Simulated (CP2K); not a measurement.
**CH5Cl2FSi2 (SMILES F[SiH]([SiH3])C(Cl)Cl): a chain of runs**

Aim: a structure relaxation (GFN2-xTB), then vibrational wavenumbers of CH5Cl2FSi2. 

The results are computed with CP2K 2026.2.

3 further runs of the same task are left out: 1 that didn't finish, 2 set aside as unsound or not needed.

### Step 1. The system as given

The species is CH5Cl2FSi2 (11 atoms), meant as a singlet with charge 0. SMILES: `F[SiH]([SiH3])C(Cl)Cl`. Geometry: a rough force-field guess. This is one conformer, not always the lowest. The run starts from this shape.

Bond lengths: F1–Si2 1.625 Å, Si2–Si3 2.270 Å, Si2–C4 1.818 Å, C4–Cl5 1.745 Å, C4–Cl6 1.766 Å, Si2–H7 1.482 Å, Si3–H8 1.499 Å, Si3–H9 1.550 Å, Si3–H10 1.491 Å, C4–H11 1.175 Å. Some angles: F1–Si2–Si3 108.3°, F1–Si2–C4 112.7°, Si3–Si2–C4 109.1°, Si2–C4–Cl5 112.9°, Si2–C4–Cl6 113.5°, Cl5–C4–Cl6 112.2°, F1–Si2–H7 107.7°, Si3–Si2–H7 107.5°, C4–Si2–H7 111.3°, Si2–Si3–H8 113.6°.

### Step 2. A structure relaxation at GFN2-xTB (run 1)

The input, gas.inp:

```
&GLOBAL
  PROJECT_NAME gas
  RUN_TYPE GEO_OPT
  PRINT_LEVEL LOW
&END GLOBAL

&FORCE_EVAL
  METHOD QS
  &DFT
    CHARGE 0
    MULTIPLICITY 1
    &QS
      METHOD XTB
      EPS_DEFAULT 1.0E-10
      &XTB
        GFN_TYPE TBLITE
        &TBLITE
          METHOD GFN2
        &END TBLITE
        CHECK_ATOMIC_CHARGES F
      &END XTB
    &END QS
    ! isolated system
    &POISSON
      PERIODIC NONE
      POISSON_SOLVER ANALYTIC
    &END POISSON
    ! SCF settings
    &SCF
      SCF_GUESS ATOMIC
      EPS_SCF 1.0E-07
      MAX_SCF 150
      ADDED_MOS 2
      &DIAGONALIZATION
        ALGORITHM STANDARD
      &END DIAGONALIZATION
      &MIXING
        METHOD DIRECT_P_MIXING
        ALPHA 0.4
      &END MIXING
    &END SCF
    &PRINT
      &MOMENTS
        PERIODIC F
        REFERENCE COM
        MAX_MOMENT 1
      &END MOMENTS
      &MULLIKEN OFF
      &END MULLIKEN
      &HIRSHFELD OFF
      &END HIRSHFELD
    &END PRINT
  &END DFT
  ! atoms, cell and kinds
  &SUBSYS
    &CELL
      ABC [angstrom] 16.7 16.4 16
      PERIODIC NONE
    &END CELL
    &COORD
      F     -1.354200    -1.830000     0.165900
      Si    -0.651300    -0.489000    -0.423200
      Si     1.595500    -0.693900    -0.172400
      C     -1.207800     1.023100     0.418100
      Cl    -0.609700     2.478700    -0.336200
      Cl    -0.917900     1.006400     2.159800
      H     -0.935000    -0.431500    -1.877000
      H      2.171600    -1.886100    -0.875200
      H      2.012700    -0.800100     1.316800
      H      2.340500     0.482600    -0.705500
      H     -2.379000     1.082800     0.349500
    &END COORD
    &TOPOLOGY
      &CENTER_COORDINATES
      &END CENTER_COORDINATES
    &END TOPOLOGY
  &END SUBSYS
&END FORCE_EVAL

! ionic moves
&MOTION
  &GEO_OPT
    OPTIMIZER BFGS
    MAX_ITER 100
    MAX_FORCE 1.0E-04
    RMS_FORCE 6.7E-05
  &END GEO_OPT
  &PRINT
    &TRAJECTORY
      &EACH
        GEO_OPT 1
      &END EACH
    &END TRAJECTORY
    &FORCES ON
      &EACH
        GEO_OPT 1
      &END EACH
    &END FORCES
    &RESTART OFF
    &END RESTART
    &RESTART_HISTORY OFF
    &END RESTART_HISTORY
  &END PRINT
&END MOTION
```

Launch:

```console
OMP_NUM_THREADS=1 cp2k.psmp gas.inp > gas.out
```

The program printed:

```text
CP2K| version string:                                       CP2K version 2026.2
[...]
 GLOBAL| Method name                                                        CP2K
[...]
 GLOBAL| Run type                                                        GEO_OPT
[...]
                             - Atoms:                                         11
[...]
                             - Spherical basis functions:                     49
[...]
 Number of electrons:                                                         38
[...]
  *** SCF run converged in    25 steps ***
[...]
 ENERGY| Total FORCE_EVAL ( QS ) energy [hartree]            -22.010715959022647
[...]
 OPT| Step number                                                              0
[...]
 OPT| Total energy [hartree]                                      -22.0107159590
[...]
 OPT| Step number                                                             59
[...]
 OPT| Total energy [hartree]                                      -22.0294087692
[...]
 OPT| Step number                                                             60
[...]
 OPT| Total energy [hartree]                                      -22.0294088467
[...]
 ***                    GEOMETRY OPTIMIZATION COMPLETED                      ***
[...]
  *** SCF run converged in     1 steps ***
[...]
  Fermi energy:                                                -0.27148251121855
[...]
 TB_DIPOLE| Moment [Debye]          1.84258518      -2.41729147      -2.05300522
 TB_DIPOLE| Derivative [a.u.]       0.00000000       0.00000000       0.00000000
 ENERGY| Total FORCE_EVAL ( QS ) energy [hartree]            -22.029408846747554
[...]
```

Wall time 5.4 s (1 thread of Arm Neoverse N1, shared host); peak memory 0.14 GiB.

Step by step:

```tsv
step	energy from the first frame kept (eV)	largest force (eV/Å)
1	0.0000	1.4497
4	-0.0852	0.1123
7	-0.0894	0.0673
10	-0.0911	0.0720
13	-0.0917	0.0360
16	-0.0922	0.0466
19	-0.0932	0.0746
22	-0.0939	0.0184
25	-0.0941	0.0190
28	-0.0943	0.0264
31	-0.0945	0.0209
34	-0.0947	0.0182
37	-0.0949	0.0359
40	-0.0952	0.0297
43	-0.0961	0.0470
46	-0.0956	0.1400
49	-0.0977	0.0411
52	-0.0981	0.0124
55	-0.0982	0.0140
58	-0.0983	0.0062
61	-0.0983	0.0033
```

After the run. Bond lengths: F1–Si2 1.620 Å, Si2–Si3 2.310 Å, Si2–C4 1.932 Å, C4–Cl5 1.778 Å, C4–Cl6 1.781 Å, Si2–H7 1.460 Å, Si3–H8 1.467 Å, Si3–H9 1.465 Å, Si3–H10 1.463 Å, C4–H11 1.089 Å. Some angles: F1–Si2–Si3 110.9°, F1–Si2–C4 101.8°, Si3–Si2–C4 109.9°, Si2–C4–Cl5 109.4°, Si2–C4–Cl6 109.8°, Cl5–C4–Cl6 109.3°, F1–Si2–H7 101.3°, Si3–Si2–H7 125.5°, C4–Si2–H7 104.6°, Si2–Si3–H8 109.2°.

### Step 3. Vibrational wavenumbers at GFN2-xTB (run 2)

The input, run.py:

```python
import numpy as np
from ase import Atoms
from ase.calculators.cp2k import CP2K
from ase.vibrations import Vibrations
from ase.thermochemistry import IdealGasThermo

atoms = Atoms(['F', 'Si', 'Si', 'C', 'Cl', 'Cl', 'H', 'H', 'H', 'H', 'H'],
              positions=[(6.965152, 6.193623, 8.094818),
                         (7.798223, 7.366775, 7.351349),
                         (10.058253, 7.173918, 7.787448),
                         (7.095550, 8.952514, 8.203470),
                         (7.512028, 10.380970, 7.230416),
                         (7.799103, 9.124518, 9.830283),
                         (7.186006, 7.358056, 6.026459),
                         (10.671216, 6.299395, 6.781877),
                         (10.311411, 6.587482, 9.106133),
                         (10.716519, 8.479321, 7.720933),
                         (6.013751, 8.966861, 8.331798)])
atoms.set_cell([16.7, 16.2, 15.8])
atoms.center()
inp = """
&FORCE_EVAL
 METHOD QS
 &DFT
  &QS
   METHOD XTB
   EPS_DEFAULT 1.0E-10
   &XTB
    GFN_TYPE TBLITE
    &TBLITE
     METHOD GFN2
    &END TBLITE
    CHECK_ATOMIC_CHARGES F
   &END XTB
  &END QS
  &POISSON
   PERIODIC NONE
   POISSON_SOLVER ANALYTIC
  &END POISSON
  &SCF
   SCF_GUESS ATOMIC
   EPS_SCF 1.0E-08
   MAX_SCF 150
   ADDED_MOS 2
   &DIAGONALIZATION
    ALGORITHM STANDARD
   &END DIAGONALIZATION
   &MIXING
    METHOD DIRECT_P_MIXING
    ALPHA 0.4
   &END MIXING
  &END SCF
  &PRINT
   &MOMENTS
    PERIODIC F
    REFERENCE COM
    MAX_MOMENT 1
   &END MOMENTS
   &MULLIKEN OFF
   &END MULLIKEN
   &HIRSHFELD OFF
   &END HIRSHFELD
  &END PRINT
 &END DFT
 &SUBSYS
 &END SUBSYS
&END FORCE_EVAL
"""
calculator = CP2K(command="cp2k.psmp -s", label="qs", inp=inp, basis_set=None, basis_set_file=None, potential_file=None, pseudo_potential=None, xc=None, cutoff=None, max_scf=None, charge=None, uks=False,
            force_eval_method=None, print_level="LOW", poisson_solver=None, stress_tensor=False)
atoms.calc = calculator
energy = atoms.get_potential_energy()
print(f"energy {energy:.6f} eV")
vib = Vibrations(atoms, delta=0.005)
vib.run()
vib.summary()
modes = vib.get_energies()[-27:]
thermo = IdealGasThermo(vib_energies=modes, potentialenergy=energy, atoms=atoms, geometry="nonlinear", symmetrynumber=1, spin=0, ignore_imag_modes=True)
thermo.get_gibbs_energy(temperature=298.15, pressure=101325.0)
```

Launch:

```console
OMP_NUM_THREADS=1 python run.py
```

The program printed:

```text
energy -599.450700 eV
---------------------
  #    meV     cm^-1
---------------------
  0    0.4i      2.9i
  1    0.3i      2.1i
  2    0.1i      0.7i
  3    0.0i      0.0i
  4    0.0       0.0
  5    0.0       0.0
  6    3.6      28.8
  7    7.2      58.5
  8    8.8      71.0
  9   12.0      97.0
 10   18.3     147.9
 11   24.3     196.4
 12   29.7     239.9
 13   36.4     293.9
 14   54.0     435.9
 15   58.6     472.4
 16   59.8     482.4
 17   69.4     559.4
 18   79.3     639.3
 19   81.4     656.9
 20   85.8     692.3
 21   95.4     769.6
 22   96.7     780.0
 23   97.4     785.7
 24   97.6     787.1
 25   99.1     799.1
 26  137.8    1111.6
 27  143.8    1159.5
 28  277.4    2237.0
 29  278.8    2248.5
 30  281.0    2266.2
 31  282.9    2281.6
 32  365.5    2947.6
---------------------
Zero-point energy: 1.441 eV
Enthalpy components at T = 298.15 K:
===============================
Enthalpy components at T = 298.15 K:
===============================
E_pot               -599.451 eV
E_ZPE                  1.441 eV
Cv_trans (0->T)        0.039 eV
Cv_rot (0->T)          0.039 eV
Cv_vib (0->T)          0.195 eV
-------------------------------
U                   -597.738 eV
===============================
(C_v -> C_p)           0.026 eV
-------------------------------
H                   -597.712 eV
===============================

Entropy components at T = 298.15 K and P = 101325.0 Pa:
=================================================
{"":15s}{"S":13s}     {"T*S:13s}
S_trans (1 bar)    0.0017867 eV/K        0.533 eV
S_rot              0.0012895 eV/K        0.384 eV
S_elec             0.0000000 eV/K        0.000 eV
S_vib              0.0013554 eV/K        0.404 eV
S (1 bar -> P)    -0.0000011 eV/K       -0.000 eV
-------------------------------------------------
S                  0.0044304 eV/K        1.321 eV
=================================================

Free energy components at T = 298.15 K and P = 101325.0 Pa:
=======================
    H       -597.712 eV
 -T*S         -1.321 eV
-----------------------
    G       -599.033 eV
=======================
```

qs.out:

```text
CP2K| version string:                                       CP2K version 2026.2
 CP2K| Input file name                                                    qs.inp

 GLOBAL| Basis set file name                                           BASIS_SET
 GLOBAL| Potential file name                                           POTENTIAL
 GLOBAL| Coordinate file name                                      __STD_INPUT__
 GLOBAL| Method name                                                        CP2K
 GLOBAL| Project name                                                         qs
 GLOBAL| Run type                                                   ENERGY_FORCE
 GLOBAL| FFT library                                                       FFTW3
 GLOBAL| Diagonalization library                                       ScaLAPACK
 GLOBAL| Global print level                                                  LOW
 GLOBAL| Total number of message passing processes                             1
 GLOBAL| Number of threads for this process                                    1
 GLOBAL| CPU model name                                                  UNKNOWN

 GENERATE|  Preliminary Number of Bonds generated:                             0
 GENERATE|  Achieved consistency in connectivity generation.

[... 3 lines left out ...]
 *** WARNING in qs_kind_types.F:2330 :: Information provided in the input ***
[... 104 lines left out ...]
  Non-self consistent dispersion energy:                        0.00002546406047
[... 26 lines left out ...]
  Step     Update method      Time    Convergence         Total energy    Change
[... 30 lines left out ...]
  Total energy (extrapolated to T->0):                        -22.02940544176846
[... 45 lines left out ...]
  Electrostatic energy:                                         0.04042294134445
[... 12 lines left out ...]
 TB_DIPOLE| Moment [Debye]          1.83064028      -2.42424174      -2.04979753
[... 46 lines left out ...]
  Fermi energy:                                                -0.27160780764888
[... 48 lines left out ...]
  Core Hamiltonian energy:                                    -22.14879557651746
[... 12 lines left out ...]
 TB_DIPOLE| Ref. Point [Bohr]      15.11390438      15.43790726      15.24507455
[... 44 lines left out ...]
  Non-self consistent dispersion energy:                        0.00002546417620
[... 26 lines left out ...]
  Step     Update method      Time    Convergence         Total energy    Change
[... 20 lines left out ...]
  *** SCF run converged in    18 steps ***

  Core Hamiltonian energy:                                    -22.14849441838820
  Repulsive potential energy:                                   0.08834415436437
  Electrostatic energy:                                         0.04063728163749
  Self-consistent dispersion energy:                           -0.00991817745780
  Non-self consistent dispersion energy:                        0.00002546400579
  Correction for halogen bonding:                               0.00000000000000
  Electronic entropic energy:                                  -0.00000000000000
  Fermi energy:                                                -0.27152217053323

  Total energy:                                               -22.02940569583835
  Total energy (extrapolated to T->0):                        -22.02940569583835

 TB_DIPOLE| Dipole type                                             non-periodic
 TB_DIPOLE| Ref. Point [Bohr]      15.11390438      15.43680683      15.24617499
 TB_DIPOLE| Moment [a.u.]           0.72643051      -0.94892668      -0.81109081
 TB_DIPOLE| Moment [Debye]          1.84640200      -2.41193081      -2.06158701
 TB_DIPOLE| Derivative [a.u.]       0.00000000       0.00000000       0.00000000

 ENERGY| Total FORCE_EVAL ( QS ) energy [hartree]            -22.029405695838349

 Extrapolation meth
```

It took 8.1 s on 1 thread of Arm Neoverse N1, shared host; peak memory 0.14 GiB.

### Step 4. Outcome

```
                                                                  quantity              value
                                  run 1, GFN2-xTB: total energy at the end       -22.02941 Eh
                run 1, GFN2-xTB: dipole moment (from atomic charges alone)             3.67 D
                               run 2, GFN2-xTB: lowest harmonic wavenumber            29 cm⁻¹
                              run 2, GFN2-xTB: highest harmonic wavenumber          2948 cm⁻¹
                                        run 2, GFN2-xTB: zero-point energy       139.0 kJ/mol
run 2, GFN2-xTB: ideal-gas entropy at 298.15 K (symmetry number 1 as used)  102.2 cal/(mol K)
```

The dipole (run 1, GFN2-xTB) comes from point charges on the atoms alone, without atomic dipoles, so it is partial. The optimisation (run 1, GFN2-xTB) took 60 steps and changed the energy by -0.509 eV. 
